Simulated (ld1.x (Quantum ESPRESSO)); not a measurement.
**Pseudopotential generation for Ba: TM, PBE**

Aim: build the potential from the settings below, then test how well it stands in for the atom: other configurations, scattering, ghost states and the plane-wave cutoff that it needs.

Method: ld1.x (Quantum ESPRESSO) 7.5, PBE, scalar-relativistic.

### Step 1. The atom and the settings

Typed settings, in words:

```
element                 : barium (Ba, Z = 56)
type                    : norm-conserving Troullier–Martins (Kleinman–Bylander form)
frozen core             : [Xe]
valence charge          : 2
reference configuration : 5d0 6s2 6p0
partial waves           : 6s (bound): rc 4.20 bohr; 6p (bound, empty): rc 4.20 bohr; 5d (bound, empty): rc 2.40 bohr
local potential         : all-electron potential smoothed inside 2.10 bohr (lloc = -1)
core correction         : not asked for
```

The outer shells as boxes (Hund's rule for the drawing; the calculation is spin-unpolarised):

```
[Xe] core
5d [  ][  ][  ][  ][  ]
6s [↑↓]
6p [  ][  ][  ]
```

An earlier all-electron run gives the scale for the radii.

All-electron outer shells of the reference configuration (PBE, scalar-relativistic, ld1.x):

| shell | level (eV) | outermost node (bohr) | outermost maximum (bohr) |
| --- | --- | --- | --- |
| 5s | -33.67 | 0.80 | 1.47 |
| 5p | -18.74 | 0.86 | 1.67 |
| 6s | -3.23 | 1.97 | 4.16 |
| 5d | -2.02 | 1.00 | 2.49 |
| 6p | -1.24 | 2.36 | 5.40 |

### Step 2. The generation run

Contents of Ba.in:

```
 &input
   title='Ba', zed=56., rel=1, dft='PBE', iswitch=3,
   config='[Xe] 5d0 6s2 6p0',
   nld=3, rlderiv=4.55, eminld=-2.0, emaxld=5.0, deld=0.02
 /
 &inputp
   pseudotype=2, tm=.true., lloc=-1, rcloc=2.10,
   nlcc=.false.,
   file_pseudopw='Ba.UPF', file_wfcaegen='ae.wfc', file_wfcncgen='nc.wfc', file_beta='beta', file_chi='chi'
 /
3
6S  1  0   2.00   0.00  4.20  4.20  0.0
6P  2  1   0.00   0.00  4.20  4.20  0.0
5D  3  2   0.00   0.00  2.40  2.40  0.0
 &test
   configts(1)='5d0 6s2 6p0'
 /
```

The run is started by

```sh
$ ld1.x < Ba.in > Ba.out
```

Output in Ba.out (without the banner and most projector matrices):

```text
     Program LD1 v.7.5
     --------------------------- All-electron run ----------------------------

     Ba
     scalar relativistic calculation

     atomic number is 56.00
     dft =PBE   lsd =0 sic =0 latt =0  beta=0.20 tr2=1.0E-14
     Exchange-correlation= PBE
                           (   1   4   3   4   0   0   0)
     mesh =1251 r(mesh) =  99.44933 a.u. xmin = -7.00 dx = 0.01250
     1 Ry =  13.60569312 eV, c = 137.03599908

     n l     nl                  e(Ry)          e(Ha)          e(eV)
     1 0     1S 1( 2.00)     -2738.5853     -1369.2927    -37260.3516
     2 0     2S 1( 2.00)      -432.8599      -216.4299     -5889.3583
     2 1     2P 1( 6.00)      -388.1370      -194.0685     -5280.8732
     3 0     3S 1( 2.00)       -91.3707       -45.6853     -1243.1616
     3 1     3P 1( 6.00)       -77.0351       -38.5175     -1048.1154
     4 0     4S 1( 2.00)       -17.9264        -8.9632      -243.9009
     4 1     4P 1( 6.00)       -13.3031        -6.6515      -180.9974
     3 2     3D 1(10.00)       -56.2210       -28.1105      -764.9254
     5 0     5S 1( 2.00)        -2.4750        -1.2375       -33.6742
     5 1     5P 1( 6.00)        -1.3771        -0.6885       -18.7362
     4 2     4D 1(10.00)        -6.5915        -3.2957       -89.6816
     5 2     5D 1( 0.00)        -0.1483        -0.0742        -2.0184
     6 0     6S 1( 2.00)        -0.2374        -0.1187        -3.2298
     6 1     6P 1( 0.00)        -0.0914        -0.0457        -1.2431

     final scf error:  4.6E-15 reached in  24 iterations

     Etot =  -16271.136493 Ry,   -8135.568246 Ha, -221380.089882 eV

     Ekin =   17177.543448 Ry,    8588.771724 Ha,  233712.384758 eV
     Encl =  -39371.507813 Ry,  -19685.753907 Ha, -535676.653095 eV
     Eh   =    6317.763271 Ry,    3158.881635 Ha,   85957.548284 eV
     Exc  =    -394.935398 Ry,    -197.467699 Ha,   -5373.369828 eV

     normalization and overlap integrals

     s(1S/1S) =  1.000000  <r> =   0.0256  <r2> =    0.0009  r(max) =   0.0164
     s(2S/2S) =  1.000000  <r> =   0.1097  <r2> =    0.0142  r(max) =   0.0930
     s(2P/2P) =  1.000000  <r> =   0.0962  <r2> =    0.0113  r(max) =   0.0742
     s(3S/3S) =  1.000000  <r> =   0.2919  <r2> =    0.0974  r(max) =   0.2657
     s(3P/3P) =  1.000000  <r> =   0.2899  <r2> =    0.0975  r(max) =   0.2591
     s(4S/4S) =  1.000000  <r> =   0.6739  <r2> =    0.5124  r(max) =   0.6217
     s(4P/4P) =  1.000000  <r> =   0.7155  <r2> =    0.5822  r(max) =   0.6535
     s(3D/3D) =  1.000000  <r> =   0.2666  <r2> =    0.0839  r(max) =   0.2148
     s(5S/5S) =  1.000000  <r> =   1.6386  <r2> =    3.0189  r(max) =   1.4728
     s(5P/5P) =  1.000000  <r> =   1.9202  <r2> =    4.1873  r(max) =   1.6689
     s(4D/4D) =  1.000000  <r> =   0.8004  <r2> =    0.7442  r(max) =   0.6957
     s(5D/5D) =  1.000000  <r> =   3.5600  <r2> =   15.5520  r(max) =   2.4897
     s(6S/6S) =  1.000000  <r> =   4.7902  <r2> =   25.9466  r(max) =   4.1564
     s(6P/6P) =  1.000000  <r> =   6.4470  <r2> =   47.4223  r(max) =   5.4040

     ------------------------ End of All-electron run ------------------------

     --------------------- Generating NC pseudopotential ---------------------

      Generating local potential from pseudized AE potential:
      Matching radius rcloc =   2.1000

      Local pseudo, rcloc= 2.116 Estimated cut-off energy=     5.57 Ry

      Wfc   6S  rcut= 4.156  Using Troullier-Martins method

      Wfc   6P  rcut= 4.156  Using Troullier-Martins method

      Wfc   5D  rcut= 2.398  Using Troullier-Martins method

     ------------------- End of pseudopotential generation -------------------

     [... the all-electron block is printed once more ...]


     Computing logarithmic derivative in   4.56500
     Computing logarithmic derivative in   4.56500
     Computing the partial wave expansion
     R is outside the sphere for l=    0 j= 0.00
     R is outside the sphere for l=    1 j= 0.00
     R is outside the sphere for l=    2 j= 0.00

     ---------------------- Testing the pseudopotential ----------------------

     Ba
     scalar relativistic calculation

     atomic number is 56.00   valence charge is  2.00
     dft =PBE   lsd =0 sic =0 latt =0  beta=0.20 tr2=1.0E-14
     mesh =1251 r(mesh) =  99.44933 xmin = -7.00 dx = 0.01250

     n l     nl             e AE (Ry)        e PS (Ry)    De AE-PS (Ry)
     3 2     5D   1( 0.00)       -0.14835       -0.14835       -0.00000
     1 0     6S   1( 2.00)       -0.23738       -0.23738        0.00000
     2 1     6P   1( 0.00)       -0.09137       -0.09137       -0.00000

     eps = 8.2E-15  iter = 11

     Etot =  -16271.136493 Ry,   -8135.568246 Ha, -221380.089882 eV
     Etotps =    -1.096402 Ry,      -0.548201 Ha,     -14.917305 eV

     Ekin =       0.247136 Ry,       0.123568 Ha,       3.362452 eV
     Encl =      -2.051515 Ry,      -1.025757 Ha,     -27.912281 eV
     Ehrt =       0.750938 Ry,       0.375469 Ha,      10.217036 eV
     Ecxc =      -0.445383 Ry,      -0.222692 Ha,      -6.059746 eV
     Epseu=       0.402422 Ry,       0.201211 Ha,       5.475234 eV

     ---------------------- End of pseudopotential test ----------------------
```

Run time: 1.9 s. Hardware: 1 thread of Neoverse-V1, shared host. (Generation and the later configuration tests together.)

All-electron and pseudo partial waves u(r) = r·R(r), from the program's wave files:

```tsv
r (bohr)	6s AE	6s PS	5d AE	5d PS
0.210	-0.1011	0.0098	0.1300	0.0020
0.420	0.1039	0.0201	-0.1393	0.0156
0.630	0.1155	0.0317	-0.2314	0.0493
0.840	-0.0535	0.0452	-0.1261	0.1063
1.050	-0.1930	0.0614	0.0430	0.1836
1.260	-0.2428	0.0810	0.2048	0.2724
1.470	-0.2153	0.1050	0.3356	0.3609
1.680	-0.1388	0.1341	0.4308	0.4377
1.890	-0.0389	0.1688	0.4942	0.4952
2.100	0.0664	0.2090	0.5314	0.5315
2.310	0.1660	0.2539	0.5491	0.5491
2.520	0.2541	0.3018	0.5527	0.5527
2.730	0.3283	0.3504	0.5465	0.5465
2.940	0.3884	0.3965	0.5339	0.5339
3.150	0.4353	0.4372	0.5173	0.5173
3.360	0.4705	0.4705	0.4983	0.4983
3.570	0.4953	0.4951	0.4782	0.4782
3.780	0.5112	0.5112	0.4575	0.4575
3.990	0.5195	0.5195	0.4367	0.4367
4.200	0.5212	0.5212	0.4158	0.4158
4.410	0.5171	0.5171	0.3949	0.3949
4.620	0.5081	0.5081	0.3742	0.3742
4.830	0.4952	0.4952	0.3537	0.3537
5.040	0.4791	0.4791	0.3335	0.3335
5.250	0.4605	0.4605	0.3138	0.3138
5.460	0.4400	0.4400	0.2946	0.2946
```

(Part 1 of 2 ends here.)
